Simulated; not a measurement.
# GaGe3: energies, forces and stress near the listed structure

How do energy, forces, pressure and gap of GaGe3 change under further strains and shifts, swapped elements, distortions that keep the symmetry? Each case is one self-consistent run.

Program: an electronic-structure code. Level of theory: DFT PBE, scalar-relativistic, plane waves, PAW. These are calculated values, not measurements.

## 1. The structure to begin with

It takes space group Fm-3m (No. 225, cubic). The conventional cell has a = 6.774 Å, b = 6.774 Å, c = 6.774 Å, α = 90.00°, β = 90.00°, γ = 90.00°. Ga (site symmetry m-3m) is surrounded by 8 Ge at 2.93 Å. Ge (site symmetry -43m) has 4 Ga at 2.93 Å and 4 Ge at 2.93 Å as nearest neighbours. Ge (site symmetry m-3m) has 8 Ge at 2.93 Å as nearest neighbours.

Structure file:

```cif
data_structure
_symmetry_space_group_name_H-M 'P 1'
_symmetry_Int_Tables_number 1
_cell_length_a 4.7902
_cell_length_b 4.7902
_cell_length_c 4.7902
_cell_angle_alpha 60.000
_cell_angle_beta 60.000
_cell_angle_gamma 60.000
_cell_volume 77.72
loop_
_atom_site_label
_atom_site_type_symbol
_atom_site_fract_x
_atom_site_fract_y
_atom_site_fract_z
_atom_site_occupancy
Ga1 Ga 0.00000 0.00000 0.00000 1
Ge1 Ge 0.25000 0.25000 0.25000 1
Ge2 Ge 0.75000 0.75000 0.75000 1
Ge3 Ge 0.50000 0.50000 0.50000 1
```

The structure comes from the Materials Project (structure only).

## 2. A distortion of lower symmetry

What differs from the listed cell: strain xx, yy, zz, yz, xz, xy = -2.1, +9.9, +3.9, +0.0, -0.7, +0.0 %; atoms moved by 0.25 Å root mean square, at most 0.35 Å.

input.yaml reads:

```yaml
crystal:
  lattice:
    - [-0.0236762973, 3.7230384797, 3.5206891231]
    - [3.2933424741, 0.0, 3.4970128258]
    - [3.3170187714, 3.7230384797, -0.0236762973]
  atoms:
    - { symbol: Ga, position: [0.0, 0.0, 0.0] }
    - { symbol: Ge, position: [0.1978098673, 0.3021901327, 0.1978098673] }
    - { symbol: Ge, position: [0.8021901327, 0.6978098673, 0.8021901327] }
    - { symbol: Ge, position: [0.5, 0.5, 0.5] }
basis:
  ecutwfc: 420
kpoints:
  mp_grid: { grid: [10, 10, 10] }
hamiltonian:
  xc: pbe
scf:
  occupations: { method: gaussian, width: 0.1 }
output:
  forces: true
  stress: true
  eigenvalues: true
```

On the command line:

```bash
> dft run input.yaml --threads 1 --pin off --max-ram 1331MiB --backend cpu --events-out ev --progress --plain --runs-dir out
```

Standard output (excerpt; [...] marks lines left out):

```text
Warning: RAYON_NUM_THREADS=1 ignored (pool sized by the plan → 1); use --threads N
[...]
Pseudopotentials: kind: paw
Pseudopotential: Ga, paw, valence charge 13, recommended cutoff 420 eV (normal), Ga.paw
Pseudopotential: Ge, paw, valence charge 14, recommended cutoff 420 eV (normal), Ge.paw
Functional definition: PBE
[...]
Crystal: 4 atoms, lattice volume = 86.953 Å³
Basis set: ecut = 420 eV, 1717 PW (Γ), exchange–correlation on 72×72×72 points (8 copies of the dense FFT grid, shifted against one another)
Bands: 33, of which v1, the nominal top of the filled ones, is band 28 counted from 1 (27 counted from 0)
Symmetry: 4 space group operations
Space group: C2/m (ITA 12), of the structure as read, at distance tolerance 4.4e-5 Å
k-points: 282 of 1000
[...]
SCF iter   1: F=—  HF=-16666.615141 eV  |F-HF|=—  |Δ(HF+E_count)|=         —  Δρ=1.19e-3  dr2=1.27e-3  ethr=1.77e-3  ⟨swp⟩=5.8  Hψ=34922  notcnv=0
[...]
SCF iter   7: F=-16666.613910 eV  HF=-16666.613910 eV  |F-HF|=5.27e-8  |Δ(HF+E_count)|=   5.26e-7  Δρ=8.73e-6  dr2=7.46e-8  ethr=1.82e-10  ⟨swp⟩=5.0  Hψ=41022  notcnv=0
[...]
SCF converged after 7 iterations
Free energy (F): -16666.613910 eV
[...]
E sigma→0 (E₀):  -16666.608895 eV
Entropy (-TS):   -0.010030 eV (-2.508 meV/atom)
Fermi energy:    8.866064 eV
[...]
--- Forces (eV/Å), atoms counted from 1 ---
  atom   1  Ga     0.00000000     0.00000000     0.00000000
  atom   2  Ge     0.00000000     0.55239575     0.00000000
  atom   3  Ge     0.00000000    -0.55239575    -0.00000000
  atom   4  Ge     0.00000000     0.00000000     0.00000000
[...]
--- Stress (GPa, compression-positive) ---
       -2.988144      -0.000000       0.585581
       -0.000000      -3.525043       0.000000
        0.585581       0.000000      -2.839595
  P = ⅓ Tr σ = -3.1176 GPa (-31.176 kbar)
--- Band table (eV; the first three rows and the last of 282) ---
[...]
```

It took 81 s on 1 thread of an x86-64 CPU, shared host; peak memory 0.8 GiB.

## 3. A distortion that keeps the symmetry

The change: strain xx, yy, zz, yz, xz, xy = -0.1, -0.1, -0.1, +0.0, +0.0, +0.0 %.

input.yaml reads:

```yaml
crystal:
  lattice:
    - [0.0, 3.3825943246, 3.3825943246]
    - [3.3825943246, 0.0, 3.3825943246]
    - [3.3825943246, 3.3825943246, 0.0]
  atoms:
    - { symbol: Ga, position: [0.0, 0.0, 0.0] }
    - { symbol: Ge, position: [0.25, 0.25, 0.25] }
    - { symbol: Ge, position: [0.75, 0.75, 0.75] }
    - { symbol: Ge, position: [0.5, 0.5, 0.5] }
basis:
  ecutwfc: 420
kpoints:
  mp_grid: { grid: [12, 12, 12] }
hamiltonian:
  xc: pbe
scf:
  occupations: { method: gaussian, width: 0.1 }
output:
  forces: true
  stress: true
  eigenvalues: true
```

On the command line:

```bash
> dft run input.yaml --threads 1 --pin off --max-ram 1331MiB --backend cpu --events-out ev --progress --plain --runs-dir out
```

Standard output (excerpt; [...] marks lines left out):

```text
Warning: RAYON_NUM_THREADS=1 ignored (pool sized by the plan → 1); use --threads N
[...]
[... 4 set-up lines as earlier in the session ...]
[...]
Crystal: 4 atoms, lattice volume = 77.407 Å³
Basis set: ecut = 420 eV, 1459 PW (Γ), exchange–correlation on 64×64×64 points (8 copies of the dense FFT grid, shifted against one another)
Bands: 33, of which v1, the nominal top of the filled ones, is band 28 counted from 1 (27 counted from 0)
Symmetry: 48 space group operations
Space group: Fm-3m (ITA 225), of the structure as read, at distance tolerance 4.3e-5 Å
k-points: 72 of 1728
[...]
SCF iter   1: F=—  HF=-16666.935103 eV  |F-HF|=—  |Δ(HF+E_count)|=         —  Δρ=9.96e-4  dr2=1.00e-3  ethr=1.77e-3  ⟨swp⟩=5.6  Hψ=8658  notcnv=0
[...]
SCF iter   7: F=-16666.933718 eV  HF=-16666.933718 eV  |F-HF|=3.16e-8  |Δ(HF+E_count)|=   7.40e-8  Δρ=6.70e-6  dr2=1.67e-8  ethr=1.82e-10  ⟨swp⟩=5.9  Hψ=8621  notcnv=0
[...]
SCF converged after 7 iterations
Free energy (F): -16666.933718 eV
[...]
E sigma→0 (E₀):  -16666.929515 eV
Entropy (-TS):   -0.008407 eV (-2.102 meV/atom)
Fermi energy:    10.379312 eV
[...]
--- Forces (eV/Å), atoms counted from 1 ---
  atom   1  Ga    -0.00000000     0.00000000     0.00000000
  atom   2  Ge    -0.00000000    -0.00000000     0.00000000
  atom   3  Ge    -0.00000000     0.00000000    -0.00000000
  atom   4  Ge     0.00000000    -0.00000000    -0.00000000
[...]
--- Stress (GPa, compression-positive) ---
        0.191745       0.000000       0.000000
        0.000000       0.191745       0.000000
       -0.000000       0.000000       0.191745
  P = ⅓ Tr σ = 0.1917 GPa (1.917 kbar)
--- Band table (eV; the first three rows and the last of 72) ---
[...]
```

It took 18 s on 1 thread of an x86-64 CPU, shared host; peak memory 0.46 GiB.

## 4. Changed: mp_grid.grid [15, 15, 15], eigensolver.kind davidson

Changes to input.yaml since step 3:

```diff
@@ -13,3 +13,3 @@
 kpoints:
-  mp_grid: { grid: [12, 12, 12] }
+  mp_grid: { grid: [15, 15, 15] }
 hamiltonian:
@@ -18,5 +18,6 @@
   occupations: { method: gaussian, width: 0.1 }
+  eigensolver: { kind: davidson }
 output:
   forces: true
+  eigenvalues: true
   stress: true
-  eigenvalues: true
```

On the command line:

```bash
> dft run input.yaml --threads 1 --pin off --max-ram 1331MiB --backend cpu --events-out ev --progress --plain --runs-dir out
```

Standard output (excerpt; [...] marks lines left out):

```text
Warning: RAYON_NUM_THREADS=1 ignored (pool sized by the plan → 1); use --threads N
[...]
[... 4 set-up lines as earlier in the session ...]
[...]
Crystal: 4 atoms, lattice volume = 77.407 Å³
Basis set: ecut = 420 eV, 1459 PW (Γ), exchange–correlation on 64×64×64 points (8 copies of the dense FFT grid, shifted against one another)
Bands: 33, of which v1, the nominal top of the filled ones, is band 28 counted from 1 (27 counted from 0)
[... 2 set-up lines as earlier in the session ...]
k-points: 120 of 3375
[...]
SCF iter   1: F=—  HF=-16666.940777 eV  |F-HF|=—  |Δ(HF+E_count)|=         —  Δρ=1.16e-3  dr2=1.76e-3  ethr=1.77e-3  ⟨swp⟩=5.2  Hψ=14601  notcnv=0
[...]
SCF iter   6: F=-16666.940945 eV  HF=-16666.940945 eV  |F-HF|=2.26e-8  |Δ(HF+E_count)|=   2.73e-7  Δρ=1.45e-5  dr2=9.90e-8  ethr=1.24e-9  ⟨swp⟩=4.0  Hψ=11067  notcnv=0
[...]
SCF converged after 6 iterations
Free energy (F): -16666.940945 eV
[...]
E sigma→0 (E₀):  -16666.936361 eV
Entropy (-TS):   -0.009168 eV (-2.292 meV/atom)
Fermi energy:    10.366074 eV
[...]
--- Forces (eV/Å), atoms counted from 1 ---
  atom   1  Ga    -0.00000000     0.00000000     0.00000000
  atom   2  Ge     0.00000000     0.00000000     0.00000000
  atom   3  Ge     0.00000000     0.00000000     0.00000000
  atom   4  Ge     0.00000000     0.00000000    -0.00000000
[...]
--- Stress (GPa, compression-positive) ---
        0.007710       0.000000       0.000000
        0.000000       0.007710      -0.000000
        0.000000       0.000000       0.007710
  P = ⅓ Tr σ = 0.0077 GPa (0.077 kbar)
--- Band table (eV; the first three rows and the last of 120) ---
[...]
```

It took 44 s on 1 thread of an x86-64 CPU, shared host; peak memory 0.48 GiB.

```
    run     ending  energy change  pressure (GPa)  gap (eV)  force (eV/Å)  cycles  time
 step 3  converged              0             0.2      0.00          0.00       7  18 s
variant  converged  -1.8 meV/atom             0.0      0.00          0.00       6  44 s
```

Changing the k-point mesh and solver moves the energy by -1.8 meV/atom. The energy is not variational in the mesh, so the sign tells nothing. Of the settings changed, the mesh is the one that moves energies this far. Cost: 6 SCF cycles against 7, 44 s against 18 s.

## 5. Substitution of an element, cell strained: Ga → Tl, first probe

Against the listed cell: Tl takes all sites of Ga, and lengths are scaled by 1.029 as a first guess of the size; strain xx, yy, zz, yz, xz, xy = -0.9, -0.9, -0.9, +0.0, +0.0, +0.0 %.

input.yaml reads:

```yaml
crystal:
  lattice:
    - [0.0, 3.4540409765, 3.4540409765]
    - [3.4540409765, 0.0, 3.4540409765]
    - [3.4540409765, 3.4540409765, 0.0]
  atoms:
    - { symbol: Tl, position: [0.0, 0.0, 0.0] }
    - { symbol: Ge, position: [0.25, 0.25, 0.25] }
    - { symbol: Ge, position: [0.75, 0.75, 0.75] }
    - { symbol: Ge, position: [0.5, 0.5, 0.5] }
basis:
  ecutwfc: 420
kpoints:
  mp_grid: { grid: [4, 4, 4] }
hamiltonian:
  xc: pbe
scf:
  occupations: { method: gaussian, width: 0.1 }
output:
  forces: true
  stress: true
  eigenvalues: true
```

On the command line:

```bash
> dft run input.yaml --threads 1 --pin off --max-ram 1331MiB --backend cpu --events-out ev --progress --plain --runs-dir out
```

Standard output (excerpt; [...] marks lines left out):

```text
Warning: RAYON_NUM_THREADS=1 ignored (pool sized by the plan → 1); use --threads N
[...]
[... 1 set-up line as earlier in the session ...]
Pseudopotential: Tl, paw, valence charge 13, recommended cutoff 420 eV (normal), Tl.paw
[... 2 set-up lines as earlier in the session ...]
[...]
Crystal: 4 atoms, lattice volume = 82.416 Å³
Basis set: ecut = 420 eV, 1639 PW (Γ), exchange–correlation on 72×72×72 points (8 copies of the dense FFT grid, shifted against one another)
Bands: 33, of which v1, the nominal top of the filled ones, is band 28 counted from 1 (27 counted from 0)
[... 1 set-up line as earlier in the session ...]
Space group: Fm-3m (ITA 225), of the structure as read, at distance tolerance 4.4e-5 Å
k-points: 8 of 64
[...]
SCF iter   1: F=—  HF=-24327.792111 eV  |F-HF|=—  |Δ(HF+E_count)|=         —  Δρ=2.35e-3  dr2=9.33e-3  ethr=1.77e-3  ⟨swp⟩=6.4  Hψ=2291  notcnv=0  defer=6
[...]
SCF iter   6: F=-24327.788500 eV  HF=-24327.788500 eV  |F-HF|=2.87e-8  |Δ(HF+E_count)|=   8.26e-9  Δρ=5.79e-6  dr2=1.56e-8  ethr=1.82e-10  ⟨swp⟩=8.6  Hψ=1292  notcnv=0
[...]
SCF converged after 6 iterations
Free energy (F): -24327.788500 eV
[...]
E sigma→0 (E₀):  -24327.786597 eV
Entropy (-TS):   -0.003806 eV (-0.951 meV/atom)
Fermi energy:    11.619877 eV
[...]
--- Forces (eV/Å), atoms counted from 1 ---
  atom   1  Tl    -0.00000000     0.00000000     0.00000000
  atom   2  Ge     0.00000000     0.00000000     0.00000000
  atom   3  Ge     0.00000000     0.00000000     0.00000000
  atom   4  Ge     0.00000000    -0.00000000    -0.00000000
[...]
--- Stress (GPa, compression-positive) ---
        5.101584      -0.000000       0.000000
        0.000000       5.101584      -0.000000
        0.000000       0.000000       5.101584
  P = ⅓ Tr σ = 5.1016 GPa (51.016 kbar)
--- Band table (eV; the first three rows and the last of 8) ---
[...]
```

Wall time 3.7 s (1 thread of an x86-64 CPU, shared host); peak memory 0.36 GiB.

## 6. One element swapped, cell strained: Ga → Tl

Changes to input.yaml since step 5:

```diff
@@ -13,3 +13,3 @@
 kpoints:
-  mp_grid: { grid: [4, 4, 4] }
+  mp_grid: { grid: [10, 10, 10] }
 hamiltonian:
```

On the command line:

```bash
> dft run input.yaml --threads 1 --pin off --max-ram 1331MiB --backend cpu --events-out ev --progress --plain --runs-dir out
```

Standard output (excerpt; [...] marks lines left out):

```text
Warning: RAYON_NUM_THREADS=1 ignored (pool sized by the plan → 1); use --threads N
[...]
[... 4 set-up lines as earlier in the session ...]
[...]
Crystal: 4 atoms, lattice volume = 82.416 Å³
Basis set: ecut = 420 eV, 1639 PW (Γ), exchange–correlation on 72×72×72 points (8 copies of the dense FFT grid, shifted against one another)
Bands: 33, of which v1, the nominal top of the filled ones, is band 28 counted from 1 (27 counted from 0)
[... 2 set-up lines as earlier in the session ...]
k-points: 47 of 1000
[...]
SCF iter   1: F=—  HF=-24327.546655 eV  |F-HF|=—  |Δ(HF+E_count)|=         —  Δρ=1.58e-3  dr2=3.25e-3  ethr=1.77e-3  ⟨swp⟩=5.7  Hψ=6063  notcnv=0
[...]
SCF iter   6: F=-24327.544240 eV  HF=-24327.544240 eV  |F-HF|=3.87e-8  |Δ(HF+E_count)|=   1.85e-7  Δρ=6.12e-6  dr2=1.91e-8  ethr=1.82e-10  ⟨swp⟩=6.1  Hψ=5605  notcnv=0
[...]
SCF converged after 6 iterations
Free energy (F): -24327.544240 eV
[...]
E sigma→0 (E₀):  -24327.541261 eV
Entropy (-TS):   -0.005958 eV (-1.490 meV/atom)
Fermi energy:    11.365902 eV
[...]
--- Forces (eV/Å), atoms counted from 1 ---
  atom   1  Tl    -0.00000000     0.00000000     0.00000000
  atom   2  Ge     0.00000000     0.00000000    -0.00000000
  atom   3  Ge    -0.00000000     0.00000000     0.00000000
  atom   4  Ge     0.00000000    -0.00000000     0.00000000
[...]
--- Stress (GPa, compression-positive) ---
        4.521763      -0.000000       0.000000
       -0.000000       4.521763       0.000000
        0.000000      -0.000000       4.521763
  P = ⅓ Tr σ = 4.5218 GPa (45.218 kbar)
--- Band table (eV; the first three rows and the last of 47) ---
[...]
```

Wall time 12 s (1 thread of an x86-64 CPU, shared host); peak memory 0.44 GiB.

## 7. Changed: ecutwfc 550 eV

Changes to input.yaml since step 6:

```diff
@@ -11,3 +11,3 @@
 basis:
-  ecutwfc: 420
+  ecutwfc: "550 eV"
 kpoints:
@@ -20,3 +20,3 @@
   forces: true
+  eigenvalues: true
   stress: true
-  eigenvalues: true
```

On the command line:

```bash
> dft run input.yaml --threads 1 --pin off --max-ram 1331MiB --backend cpu --events-out ev --progress --plain --runs-dir out
```

Standard output (excerpt; [...] marks lines left out):

```text
Warning: RAYON_NUM_THREADS=1 ignored (pool sized by the plan → 1); use --threads N
[...]
[... 4 set-up lines as earlier in the session ...]
[...]
Crystal: 4 atoms, lattice volume = 82.416 Å³
Basis set: ecut = 550 eV, 2421 PW (Γ), exchange–correlation on 80×80×80 points (8 copies of the dense FFT grid, shifted against one another)
Bands: 33, of which v1, the nominal top of the filled ones, is band 28 counted from 1 (27 counted from 0)
[... 2 set-up lines as earlier in the session ...]
k-points: 47 of 1000
[...]
SCF iter   1: F=—  HF=-24327.551614 eV  |F-HF|=—  |Δ(HF+E_count)|=         —  Δρ=1.58e-3  dr2=3.25e-3  ethr=1.77e-3  ⟨swp⟩=5.7  Hψ=6105  notcnv=0
[...]
SCF iter   6: F=-24327.549276 eV  HF=-24327.549276 eV  |F-HF|=2.80e-8  |Δ(HF+E_count)|=   2.57e-7  Δρ=5.22e-6  dr2=1.47e-8  ethr=1.82e-10  ⟨swp⟩=6.1  Hψ=5726  notcnv=0
[...]
SCF converged after 6 iterations
Free energy (F): -24327.549276 eV
[...]
E sigma→0 (E₀):  -24327.546299 eV
Entropy (-TS):   -0.005955 eV (-1.489 meV/atom)
Fermi energy:    11.365518 eV
[...]
--- Forces (eV/Å), atoms counted from 1 ---
  atom   1  Tl    -0.00000000     0.00000000     0.00000000
  atom   2  Ge    -0.00000000     0.00000000    -0.00000000
  atom   3  Ge     0.00000000     0.00000000    -0.00000000
  atom   4  Ge     0.00000000     0.00000000     0.00000000
[...]
--- Stress (GPa, compression-positive) ---
        4.519490       0.000000       0.000000
        0.000000       4.519490       0.000000
       -0.000000       0.000000       4.519490
  P = ⅓ Tr σ = 4.5195 GPa (45.195 kbar)
--- Band table (eV; the first three rows and the last of 47) ---
[...]
```

Run time: 16 s. Hardware: 1 thread of an x86-64 CPU, shared host; peak memory 0.48 GiB.

```
    run     ending  energy change  pressure (GPa)  gap (eV)  force (eV/Å)  cycles  time
 step 6  converged              0             4.5      0.00          0.00       6  12 s
variant  converged  -1.3 meV/atom             4.5      0.00          0.00       6  16 s
```

Changing the cutoff moves the energy by -1.3 meV/atom. More plane waves (550 against 420 eV) lower the energy, so the reference carries about that much basis error.

## 8. A distortion that keeps the symmetry

What differs from the listed cell: strain xx, yy, zz, yz, xz, xy = -1.2, -1.2, -1.2, +0.0, +0.0, +0.0 %.

input.yaml reads:

```yaml
crystal:
  lattice:
    - [0.0, 3.3476048894, 3.3476048894]
    - [3.3476048894, 0.0, 3.3476048894]
    - [3.3476048894, 3.3476048894, 0.0]
  atoms:
    - { symbol: Ga, position: [0.0, 0.0, 0.0] }
    - { symbol: Ge, position: [0.25, 0.25, 0.25] }
    - { symbol: Ge, position: [0.75, 0.75, 0.75] }
    - { symbol: Ge, position: [0.5, 0.5, 0.5] }
basis:
  ecutwfc: 420
kpoints:
  mp_grid: { grid: [12, 12, 12] }
hamiltonian:
  xc: pbe
scf:
  occupations: { method: gaussian, width: 0.1 }
output:
  forces: true
  stress: true
  eigenvalues: true
```

On the command line:

```bash
> dft run input.yaml --threads 1 --pin off --max-ram 1331MiB --backend cpu --events-out ev --progress --plain --runs-dir out
```

Standard output (excerpt; [...] marks lines left out):

```text
Warning: RAYON_NUM_THREADS=1 ignored (pool sized by the plan → 1); use --threads N
[...]
[... 4 set-up lines as earlier in the session ...]
[...]
Crystal: 4 atoms, lattice volume = 75.030 Å³
Basis set: ecut = 420 eV, 1459 PW (Γ), exchange–correlation on 64×64×64 points (8 copies of the dense FFT grid, shifted against one another)
Bands: 33, of which v1, the nominal top of the filled ones, is band 28 counted from 1 (27 counted from 0)
[... 1 set-up line as earlier in the session ...]
Space group: Fm-3m (ITA 225), of the structure as read, at distance tolerance 4.2e-5 Å
k-points: 72 of 1728
[...]
SCF iter   1: F=—  HF=-16666.917522 eV  |F-HF|=—  |Δ(HF+E_count)|=         —  Δρ=1.02e-3  dr2=9.93e-4  ethr=1.77e-3  ⟨swp⟩=6.3  Hψ=19399  notcnv=0  defer=29
[...]
SCF iter   7: F=-16666.916261 eV  HF=-16666.916261 eV  |F-HF|=4.11e-8  |Δ(HF+E_count)|=   5.66e-8  Δρ=7.91e-6  dr2=2.25e-8  ethr=1.82e-10  ⟨swp⟩=7.9  Hψ=10322  notcnv=0
[...]
SCF converged after 7 iterations
Free energy (F): -16666.916261 eV
[...]
E sigma→0 (E₀):  -16666.911347 eV
Entropy (-TS):   -0.009828 eV (-2.457 meV/atom)
Fermi energy:    10.830594 eV
[...]
--- Forces (eV/Å), atoms counted from 1 ---
  atom   1  Ga    -0.00000000     0.00000000     0.00000000
  atom   2  Ge    -0.00000000    -0.00000000     0.00000000
  atom   3  Ge     0.00000000    -0.00000000    -0.00000000
  atom   4  Ge     0.00000000    -0.00000000    -0.00000000
[...]
--- Stress (GPa, compression-positive) ---
        2.218618       0.000000      -0.000000
       -0.000000       2.218618      -0.000000
        0.000000       0.000000       2.218618
  P = ⅓ Tr σ = 2.2186 GPa (22.186 kbar)
--- Band table (eV; the first three rows and the last of 72) ---
[...]
```

Wall time 23 s (1 thread of an x86-64 CPU, shared host); peak memory 0.47 GiB.

## 9. Summary of results

| step | case | energy (meV/atom) | pressure (GPa) | largest force (eV/Å) | gap on the mesh (eV) |
| --- | --- | --- | --- | --- | --- |
| 2 | a distortion of lower symmetry | +0.0 | -3.1 | 0.55 | 0.00 |
| 3 | a distortion that keeps the symmetry | -80.2* | 0.2 | 0.00 | 0.00 |
| 6 | one element swapped, cell strained: Ga → Tl | n/a | 4.5 | 0.00 | 0.00 |
| 8 | a distortion that keeps the symmetry | -75.6* | 2.2 | 0.00 | 0.00 |

Energies are counted from step 2, with the smearing taken to zero; a star marks another k mesh, which can shift energies by itself, so starred rows don't rank against the others. Other atoms or functionals have another zero of energy (n/a). A gap of 0.00 means none on the mesh at this level.

**Reading.** Among the distorted cells of the listed formula and level the largest force, 0.55 eV/Å, comes in step 2, shared by 2 atoms. The distorted cells of the listed formula and level show no gap on the mesh. The runs treat Tl without spin-orbit coupling.
